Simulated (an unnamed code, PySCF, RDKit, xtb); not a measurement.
# WHS2ClO: ranking a sample of isomers, part 2 of 2

A sample of isomers of WHS2ClO is drawn. Aim: find which of them has the lowest free energy at 298.15 K, then its properties. The sample is small against all isomers, and the most stable one of this formula need not be in it. One structure proposed beforehand is put among the starts (marked given), to see whether the search confirms or beats it.

xtb, the unnamed code and PySCF; isolated molecules. The steps go on from the part before.

## 11. c834ar at MP2/def2-TZVPP

The input, input.yaml:

```yaml
basis:
  gaussian: {orbitals: def2-TZVPP}
crystal:
  periodic: [false, false, false]
  atoms:
    - {symbol: Cl, position_ang: [0.583712, -0.376256, -2.358449]}
    - {symbol: O, position_ang: [-0.730959, 1.273879, 0.361949]}
    - {symbol: S, position_ang: [2.191511, -0.039664, 0.820537]}
    - {symbol: S, position_ang: [-0.643214, -1.978042, 0.592136]}
    - {symbol: W, position_ang: [0.292849, -0.209539, -0.114523]}
    - {symbol: H, position_ang: [-1.651798, 1.265622, 0.652149]}
correlation: {method: mp2, frozen_orbitals: {H: 0, O: 1, Cl: 5, S: 5, W: 0}}
```

Started as:

```console
$ dft run input.yaml --threads 2 --pin off --max-ram 5220MiB --events-out events.jsonl --progress --plain --runs-dir runs
```

Output:

```text
Warning: RAYON_NUM_THREADS=2 ignored (pool sized by the plan → 2); use --threads N
Functional definition: HF
  name "HF"
  exchange = exact_x
  correlation = 0
1400 factors; integrals over basis functions are off by at most 7.4e-4 eV
mean field evaluation 1: about -37996.7933 eV, gradient 5.7e1 eV
mean field evaluation 2: about -37997.1792 eV, gradient 5.8e1 eV
mean field evaluation 4: about -38004.2732 eV, gradient 8.8e0 eV
mean field evaluation 8: about -38004.4632 eV, gradient 1.1e0 eV
mean field evaluation 16: about -38004.4684 eV, gradient 2.5e-6 eV
mean field -38004.46836191 eV, -1396.6384519463 hartree, gradient 2.8e-6 eV, S^2 0.000000; 1 other end points of the search recorded, 0 dependent functions left out
16 core orbitals not correlated: weight in the atoms' cores, before any rotation towards them, 1.000 or more for the frozen orbitals, at most 0.000 for the correlated occupied ones
reference -38004.46836191 eV, -1396.6384519463 hartree; 20, 20 occupied and 191, 191 virtual orbitals, 1400 factors
second order -35.46232087 eV of doubles, -0.00000000 eV of singles
Total energy: -38039.93068278 eV, -1397.9416682011 hartree
```

It took 8.1 s on 2 threads of Arm Neoverse V2, shared host; peak memory 0.55 GiB.

## 12. c553 at CCSD(T)/def2-SVP

The input, input.yaml:

```yaml
basis:
  gaussian:
    orbitals: def2-SVP
crystal:
  periodic: [false, false, false]
  atoms:
    - {symbol: Cl, position_ang: [0.663004, -0.325067, -2.686483]}
    - {symbol: O, position_ang: [-1.173273, 1.408556, -0.115049]}
    - {symbol: S, position_ang: [1.823227, 0.226300, 0.808752]}
    - {symbol: S, position_ang: [-0.300504, -1.742758, 0.619805]}
    - {symbol: W, position_ang: [0.080432, 0.095602, -0.528864]}
    - {symbol: H, position_ang: [-1.503525, 1.683222, 0.749912]}
magnetization:
  spin_polarized: true
  initial_magnetization: 2
correlation:
  method: ccsd_t
  frozen_orbitals: {H: 0, O: 1, Cl: 5, S: 5, W: 0}
scf:
  omitted_lower_state_checks: [cluster_reference]
```

Started as:

```console
$ dft run input.yaml --threads 2 --pin off --max-ram 5220MiB --events-out events.jsonl --progress --plain --runs-dir runs
```

Output (excerpt; [...] marks lines left out):

```text
Warning: RAYON_NUM_THREADS=2 ignored (pool sized by the plan → 2); use --threads N
[... 2 set-up lines as earlier in the session ...]
[...]
974 factors; integrals over basis functions are off by at most 7.6e-4 eV
[...]
mean field -37988.26364327 eV, -1396.0429395203 hartree, gradient 2.8e-6 eV, S^2 2.040711; 11 other end points of the search recorded, 0 dependent functions left out
16 core orbitals not correlated: weight in the atoms' cores, before any rotation towards them, 1.000 or more for the frozen orbitals, at most 0.000 for the correlated occupied ones
reference -37988.26364327 eV, -1396.0429395203 hartree; 21, 19 occupied and 68, 70 virtual orbitals, 974 factors
second order -24.49851003 eV of doubles, -0.00000000 eV of singles
cycle   1  -23.15210351 eV  change     1.3e0 eV  update   2.5e-1
[...]
cycle  16  -24.57007097 eV  change    4.6e-6 eV  update   1.8e-5
perturbative correction -1.18538093 eV, -0.0435619458 hartree
Total energy: -38014.01909518 eV, -1396.9894349201 hartree
Checks for a lower state left out: cluster_reference
```

It took 67 s on 2 threads of Arm Neoverse V2, shared host; peak memory 1 GiB.

## 13. The ranking

Energies in kcal/mol from c834ar; G adds the thermal terms to the CCSD(T)/def2-SVP + MP2/def2-TZVPP - MP2/def2-SVP energy. The columns left of the relaxed level are at the tight-binding geometries, except for labels with r, relaxed at the screening level.

```
 label                   SMILES     spin  r2SCAN-D4/def2-SVP  PBE0-D4/def2-SVP  HF/def2-SVP  MP2/def2-SVP  CCSD(T)/def2-SVP + MP2/def2-TZVPP - MP2/def2-SVP     G  share at equilibrium     T1
c834ar  [OH][W]([S])([S])[Cl] ‡  singlet                 0.0               0.0          0.0           0.0                                               0.0   0.0               100.0 %  0.021
  c553  [OH][W]([S])([S])[Cl] ‡  triplet                61.9              43.6         20.4          70.7                                              47.8  46.7               < 0.1 %  0.031
```

‡ marks the bonded skeleton alone, with all bonds drawn single: no Lewis structure was assigned that passes a check against the bond lengths.

Lowest found: c834ar, `[OH][W]([S])([S])[Cl]` ‡, a singlet of point group C1. Bond lengths: Cl1–W5 2.269 Å, O2–W5 1.864 Å, S3–W5 2.123 Å, S4–W5 2.122 Å, O2–H6 0.966 Å. Angles: Cl1–W5–O2 112.4°, Cl1–W5–S3 109.1°, Cl1–W5–S4 108.9°, O2–W5–S3 108.4°, O2–W5–S4 109.6°, S3–W5–S4 108.3°, W5–O2–H6 126.4°.

```xyz
6

Cl    0.5837   -0.3763   -2.3584
O    -0.7310    1.2739    0.3619
S     2.1915   -0.0397    0.8205
S    -0.6432   -1.9780    0.5921
W     0.2928   -0.2095   -0.1145
H    -1.6518    1.2656    0.6521
```

‡ marks the bonded skeleton alone, with all bonds drawn single: no Lewis structure was assigned that passes a check against the bond lengths.

## 14. Density, orbitals and dipole (PBE0/def2-TZVPD)

The input, input.yaml:

```yaml
crystal:
  periodic: [false, false, false]
  atoms:
    - symbol: Cl
      position_ang: [0.583712, -0.376256, -2.358449]
    - symbol: O
      position_ang: [-0.730959, 1.273879, 0.361949]
    - symbol: S
      position_ang: [2.191511, -0.039664, 0.820537]
    - symbol: S
      position_ang: [-0.643214, -1.978042, 0.592136]
    - symbol: W
      position_ang: [0.292849, -0.209539, -0.114523]
    - symbol: H
      position_ang: [-1.651798, 1.265622, 0.652149]
basis:
  gaussian:
    orbitals: def2-TZVPD
magnetization:
  spin_polarized: false
  initial_magnetization: 0
hamiltonian:
  xc: pbe0
output:
  forces: true
  orbitals: {seedname: orbitals}
```

Started as:

```console
$ dft run input.yaml --threads 2 --pin off --max-ram 5220MiB --events-out events.jsonl --progress --plain --runs-dir runs
```

Output (excerpt; [...] marks lines left out):

```text
Warning: RAYON_NUM_THREADS=2 ignored (pool sized by the plan → 2); use --threads N
[... 2 set-up lines as earlier in the session ...]
[...]
1589 factors; their error is unknown
[...]
mean field -38076.22693231 eV, -1399.2755307687 hartree, gradient 2.2e-5 eV, S^2 0.000000; 0 other end points of the search recorded, 0 dependent functions left out
[...]
reference -38076.22699211 eV, -1399.2755329666 hartree; 36, 36 occupied and 194, 194 virtual orbitals, 1589 factors
Total energy: -38076.22699211 eV, -1399.2755329666 hartree
Atom 0 at     0.583712    -0.376256    -2.358449 Å, force    -0.053621     0.047803     0.252904 eV/Å
Atom 1 at    -0.730959     1.273879     0.361949 Å, force    -0.091040     0.021250    -0.005939 eV/Å
Atom 2 at     2.191511    -0.039664     0.820537 Å, force    -0.154092     0.021807    -0.092857 eV/Å
Atom 3 at    -0.643214    -1.978042     0.592136 Å, force     0.077464     0.178200    -0.097377 eV/Å
Atom 4 at     0.292849    -0.209539    -0.114523 Å, force     0.021711    -0.197901     0.018408 eV/Å
Atom 5 at    -1.651798     1.265622     0.652149 Å, force     0.199577    -0.071158    -0.075140 eV/Å
Dipole moment:    -0.463156     0.232703     0.025841 e Å
```

Wall time 14 s (2 threads of Arm Neoverse V2, shared host); peak memory 0.78 GiB.

## 15. Frequencies after a tight-binding relaxation (GFN2-xTB)

The input, start.xyz:

```xyz
6
c834ar
Cl     0.583712    -0.376256    -2.358449
O     -0.730959     1.273879     0.361949
S      2.191511    -0.039664     0.820537
S     -0.643214    -1.978042     0.592136
W      0.292849    -0.209539    -0.114523
H     -1.651798     1.265622     0.652149
```

Started as:

```console
$ xtb start.xyz --gfn 2 --ohess tight
```

Output (excerpt; [...] marks lines left out):

```text
* xtb version 6.7.1
[...]
          :  # basis functions                  45          :
[...]
          :  # electrons                        32          :
[...]
          :  Hamiltonian                  GFN2-xTB          :
[...]
          :  net charge                          0          :
          :  unpaired electrons                  0          :
[...]
   *** convergence criteria satisfied after 28 iterations ***
[...]
   *** GEOMETRY OPTIMIZATION CONVERGED AFTER 18 ITERATIONS ***
[...]
   *** convergence criteria satisfied after 4 iterations ***
[...]
         ::                     SUMMARY                     ::
         :::::::::::::::::::::::::::::::::::::::::::::::::::::
         :: total energy             -18.204599266257 Eh    ::
         :: gradient norm              0.000581345646 Eh/a0 ::
         :: HOMO-LUMO gap              1.937070523611 eV    ::
         ::.................................................::
         :: SCC energy               -18.270737055317 Eh    ::
         :: -> isotropic ES            0.011113114588 Eh    ::
         :: -> anisotropic ES          0.000048910222 Eh    ::
         :: -> anisotropic XC          0.000703676429 Eh    ::
         :: -> dispersion             -0.007139070338 Eh    ::
         :: repulsion energy           0.066137789060 Eh    ::
         :: add. restraining           0.000000000000 Eh    ::
         :: total charge              -0.000000000000 e     ::
         :::::::::::::::::::::::::::::::::::::::::::::::::::::
[...]
        16        2.0000           -0.3915189             -10.6538 (HOMO)
        17                         -0.3203332              -8.7167 (LUMO)
[...]
     #   Z          covCN         q      C6AA      α(0)
     1  17          0.867    -0.074   101.410    15.406
     2   8          1.633    -0.405    20.962     6.180
     3  16          0.951    -0.265   150.460    20.747
     4  16          0.951    -0.265   150.433    20.745
     5  74          3.588     0.661   442.758    46.409
     6   1          0.805     0.349     0.591     1.208
[...]
          | TOTAL ENERGY              -18.204599266365 Eh   |
          | TOTAL ENTHALPY            -18.180075230063 Eh   |
          | TOTAL FREE ENERGY         -18.223408966229 Eh   |
          | GRADIENT NORM               0.000581268787 Eh/α |
[...]
```

## 16. Electronic excitations (TD-PBE0/def2-SVPD)

An in-house driver calls PySCF's response routines at TD-PBE0/def2-SVPD; it has no typed input.

Output:

```text
coarse grid: 35536 points
cycle   1  E = -1398.6021971372  dE = -1.228e+01  |g| = 8.391e-01  |ddm| = 8.327e+00
cycle   2  E = -1398.0695552396  dE =  5.326e-01  |g| = 1.831e+00  |ddm| = 2.354e+00
cycle   3  E = -1398.6978310054  dE = -6.283e-01  |g| = 4.420e-01  |ddm| = 1.656e+00
cycle   4  E = -1398.7271349935  dE = -2.930e-02  |g| = 2.981e-01  |ddm| = 8.359e-01
cycle   5  E = -1398.7493760117  dE = -2.224e-02  |g| = 6.402e-02  |ddm| = 3.300e-01
cycle   6  E = -1398.7502952429  dE = -9.192e-04  |g| = 1.399e-02  |ddm| = 8.625e-02
cycle   7  E = -1398.7503412774  dE = -4.603e-05  |g| = 4.280e-03  |ddm| = 2.332e-02
cycle   8  E = -1398.7503454564  dE = -4.179e-06  |g| = 2.262e-03  |ddm| = 8.571e-03
final grid: 67408 points
cycle   9  E = -1398.7503566842  dE =  8.287e-06  |g| = 5.331e-03  |ddm| = 1.108e-02
cycle  10  E = -1398.7503039533  dE =  5.273e-05  |g| = 1.326e-02  |ddm| = 2.678e-02
cycle  11  E = -1398.7503666554  dE = -6.270e-05  |g| = 6.908e-04  |ddm| = 1.929e-02
cycle  12  E = -1398.7503667819  dE = -1.265e-07  |g| = 2.821e-04  |ddm| = 1.043e-03
cycle  13  E = -1398.7503668012  dE = -1.933e-08  |g| = 4.645e-05  |ddm| = 3.007e-04
cycle  14  E = -1398.7503668017  dE = -5.264e-10  |g| = 1.214e-05  |ddm| = 6.093e-05
converged SCF energy = -1398.7503668017

Static polarisability (au): isotropic 101.452, principal 83.124 101.356 119.875

Singlet excitations
state   eV       nm        f      main configurations
  1   2.8744    431.3   0.00163   H->L 0.95
  2   3.2307    383.8   0.01276   H->L+1 0.85
  3   3.7782    328.2   0.00402   H-1->L+1 0.75, H-1->L 0.14
  4   3.9358    315.0   0.00263   H->L+2 0.59, H-1->L+1 0.19, H-1->L 0.17
  5   4.0909    303.1   0.00294   H-2->L+1 0.77, H-2->L 0.16
  6   4.1637    297.8   0.01714   H-1->L 0.44, H->L+2 0.24, H->L+4 0.15
  7   4.2870    289.2   0.00253   H->L+3 0.47, H-2->L 0.35, H-2->L+1 0.10
  8   4.5513    272.4   0.00379   H-3->L 0.61, H->L+3 0.16, H->L+4 0.12

Triplet excitations (Tamm-Dancoff, eV): 2.5788 2.6285 3.1673
```

The roots found:

```
excited state  energy (eV)  strength
            1        2.874    0.0016
            2        3.231    0.0128
            3        3.778    0.0040
            4        3.936    0.0026
            5        4.091    0.0029
            6        4.164    0.0171
            7        4.287    0.0025
            8        4.551    0.0038
```

## 17. The cation at the same geometry (PBE0/def2-TZVPD)

The input, input.yaml:

```yaml
crystal:
  periodic: [false, false, false]
  atoms:
    - {symbol: Cl, position_ang: [0.583712, -0.376256, -2.358449]}
    - {symbol: O, position_ang: [-0.730959, 1.273879, 0.361949]}
    - {symbol: S, position_ang: [2.191511, -0.039664, 0.820537]}
    - {symbol: S, position_ang: [-0.643214, -1.978042, 0.592136]}
    - {symbol: W, position_ang: [0.292849, -0.209539, -0.114523]}
    - {symbol: H, position_ang: [-1.651798, 1.265622, 0.652149]}
basis:
  gaussian:
    orbitals: def2-TZVPD
total_charge: 1
magnetization:
  spin_polarized: true
  initial_magnetization: 1
hamiltonian:
  xc: {name: PBE0}
```

Started as:

```console
$ dft run input.yaml --threads 2 --pin off --max-ram 5220MiB --events-out events.jsonl --progress --plain --runs-dir runs
```

Output:

```text
Warning: RAYON_NUM_THREADS=2 ignored (pool sized by the plan → 2); use --threads N
[... 2 set-up lines as earlier in the session ...]
  parameter a = 0.25
  parameter kappa = 0.804
  parameter beta = 0.06672455060314922
  exchange = (1 - a)*pbe_x(kappa = kappa, mu = beta*pi^2/3) + a*exact_x
  correlation = pbe_c(beta = beta)
1589 factors; their error is unknown
mean field evaluation 1: about -38056.7605 eV, gradient 5.3e1 eV
mean field evaluation 2: about -37961.7388 eV, gradient 1.4e2 eV
mean field evaluation 4: about -38066.4510 eV, gradient 9.2e0 eV
mean field evaluation 8: about -38066.8567 eV, gradient 6.3e-1 eV
mean field evaluation 16: about -38066.9643 eV, gradient 7.4e-3 eV
mean field evaluation 32: about -38066.9643 eV, gradient 3.3e-5 eV
mean field -38066.96430919 eV, -1398.9351356476 hartree, gradient 3.3e-5 eV, S^2 0.800874; 4 other end points of the search recorded, 0 dependent functions left out
reference -38066.96435889 eV, -1398.9351374741 hartree; 36, 35 occupied and 194, 195 virtual orbitals, 1589 factors
Total energy: -38066.96435889 eV, -1398.9351374741 hartree
```

Wall time 35 s (2 threads of Arm Neoverse V2, shared host); peak memory 1 GiB.

Difference from the parent: 9.26 eV.

## 18. The anion at the same geometry (PBE0/def2-TZVPD)

The input, input.yaml:

```yaml
basis:
  gaussian: {orbitals: def2-TZVPD}
crystal:
  periodic: [false, false, false]
  atoms:
    - symbol: Cl
      position_ang: [0.583712, -0.376256, -2.358449]
    - symbol: O
      position_ang: [-0.730959, 1.273879, 0.361949]
    - symbol: S
      position_ang: [2.191511, -0.039664, 0.820537]
    - symbol: S
      position_ang: [-0.643214, -1.978042, 0.592136]
    - symbol: W
      position_ang: [0.292849, -0.209539, -0.114523]
    - symbol: H
      position_ang: [-1.651798, 1.265622, 0.652149]
total_charge: -1
magnetization: {spin_polarized: true, initial_magnetization: 1}
hamiltonian: {xc: {name: PBE0}}
scf: {lower_state_search: off}
```

Started as:

```console
$ dft run input.yaml --threads 2 --pin off --max-ram 5220MiB --events-out events.jsonl --progress --plain --runs-dir runs
```

Output (excerpt; [...] marks lines left out):

```text
Warning: RAYON_NUM_THREADS=2 ignored (pool sized by the plan → 2); use --threads N
[... 2 set-up lines as earlier in the session ...]
[...]
1589 factors; their error is unknown
[...]
mean field -38077.65244891 eV, -1399.3279175375 hartree, gradient 2.4e-6 eV, S^2 0.755887; 0 other end points of the search recorded, 0 dependent functions left out
reference -38077.65250022 eV, -1399.3279194231 hartree; 37, 36 occupied and 193, 194 virtual orbitals, 1589 factors
Total energy: -38077.65250022 eV, -1399.3279194231 hartree
Checks for a lower state left out: stability, starts, cluster_reference, orbital_swaps, neighbouring_geometries, increment
```

Run time: 26 s. Hardware: 2 threads of Arm Neoverse V2, shared host; peak memory 1 GiB.

Parent less the species with the added electron: 1.43 eV.

## 19. The triplet at the same geometry (PBE0/def2-TZVPD)

Changes to input.yaml since step 18:

```diff
@@ -1,3 +1 @@
-basis:
-  gaussian: {orbitals: def2-TZVPD}
 crystal:
@@ -17,5 +15,10 @@
       position_ang: [-1.651798, 1.265622, 0.652149]
-total_charge: -1
-magnetization: {spin_polarized: true, initial_magnetization: 1}
-hamiltonian: {xc: {name: PBE0}}
-scf: {lower_state_search: off}
+basis:
+  gaussian:
+    orbitals: def2-TZVPD
+magnetization:
+  spin_polarized: true
+  initial_magnetization: 2
+hamiltonian:
+  xc: pbe0
+total_charge: 0
```

Started as:

```console
$ dft run input.yaml --threads 2 --pin off --max-ram 5220MiB --events-out events.jsonl --progress --plain --runs-dir runs
```

Output (excerpt; [...] marks lines left out):

```text
Warning: RAYON_NUM_THREADS=2 ignored (pool sized by the plan → 2); use --threads N
[... 7 set-up lines as earlier in the session ...]
1589 factors; their error is unknown
mean field evaluation 1: about -38068.5705 eV, gradient 3.9e1 eV
mean field evaluation 2: about -38028.4014 eV, gradient 1.0e2 eV
mean field evaluation 4: about -38073.4580 eV, gradient 6.6e0 eV
mean field evaluation 8: about -38073.6544 eV, gradient 2.8e-1 eV
mean field evaluation 16: about -38073.7610 eV, gradient 2.1e-2 eV
mean field evaluation 32: about -38073.7615 eV, gradient 1.7e-5 eV
mean field -38073.76148168 eV, -1399.1849271295 hartree, gradient 4.6e-6 eV, S^2 2.020904; 6 other end points of the search recorded, 0 dependent functions left out
reference -38073.76154465 eV, -1399.1849294434 hartree; 37, 35 occupied and 193, 195 virtual orbitals, 1589 factors
Total energy: -38073.76154465 eV, -1399.1849294434 hartree
```

It took 75 s on 2 threads of Arm Neoverse V2, shared host; peak memory 1.4 GiB.

It lies 2.47 eV above the singlet.

## 20. What came out

This closing draws on all 2 parts.

```
                                                   quantity                                                                             value
                                     lowest structure found                                              [OH][W]([S])([S])[Cl] ‡, singlet, C1
                                              next finalist                       [OH][W]([S])([S])[Cl] ‡, triplet, 46.7 kcal/mol higher in G
                  share at equilibrium, among the finalists                                                                           100.0 %
                                                     funnel  8 starts, 3 minima at GFN2-xTB, 4 screening runs, 1 rescued, 3 relaxed, 2 ranked
harmonic wavenumbers, lowest and highest (PBE0-D4/def2-SVP)                                                                 135 and 3887 cm⁻¹
                        rotational constants, same geometry                                                    0.05613, 0.05004, 0.04038 cm⁻¹
                            dipole moment (PBE0/def2-TZVPD)                                                                            2.49 D
                              HOMO energy (PBE0/def2-TZVPD)                                                                          -7.48 eV
                              LUMO energy (PBE0/def2-TZVPD)                                                                          -3.05 eV
                            HOMO–LUMO gap (PBE0/def2-TZVPD)                                                                           4.43 eV
                      lowest excitation (TD-PBE0/def2-SVPD)                                                               2.87 eV (f = 0.002)
               strongest of the states computed, same level                                                               4.16 eV (f = 0.017)
        lowest triplet excitation, same level, Tamm-Dancoff                                                                           2.58 eV
                                 vertical ionisation energy                                                                           9.26 eV
                                 vertical electron affinity                                                                           1.43 eV
                              vertical triplet less singlet                                                                          +2.47 eV
```

**Reading.** `[OH][W]([S])([S])[Cl]` ‡ comes out lowest. The margin of 46.7 kcal/mol over the next finalist is beyond the usual error of the last level; it says nothing of structures that weren't ranked. r2SCAN-D4/def2-SVP, PBE0-D4/def2-SVP, HF/def2-SVP and MP2/def2-SVP already put its bonding pattern lowest among the structures in one piece. Spin-orbit coupling, which matters for elements this heavy, is left out. The structure proposed beforehand is the winner. Lowest found is not proven lowest: the search is finite, and each finalist counts with one conformer. Only 1 drawn pattern was tried, so whole families of isomers are missing, and the result ranks this sample alone.

‡ marks the bonded skeleton alone, with all bonds drawn single: no Lewis structure was assigned that passes a check against the bond lengths.
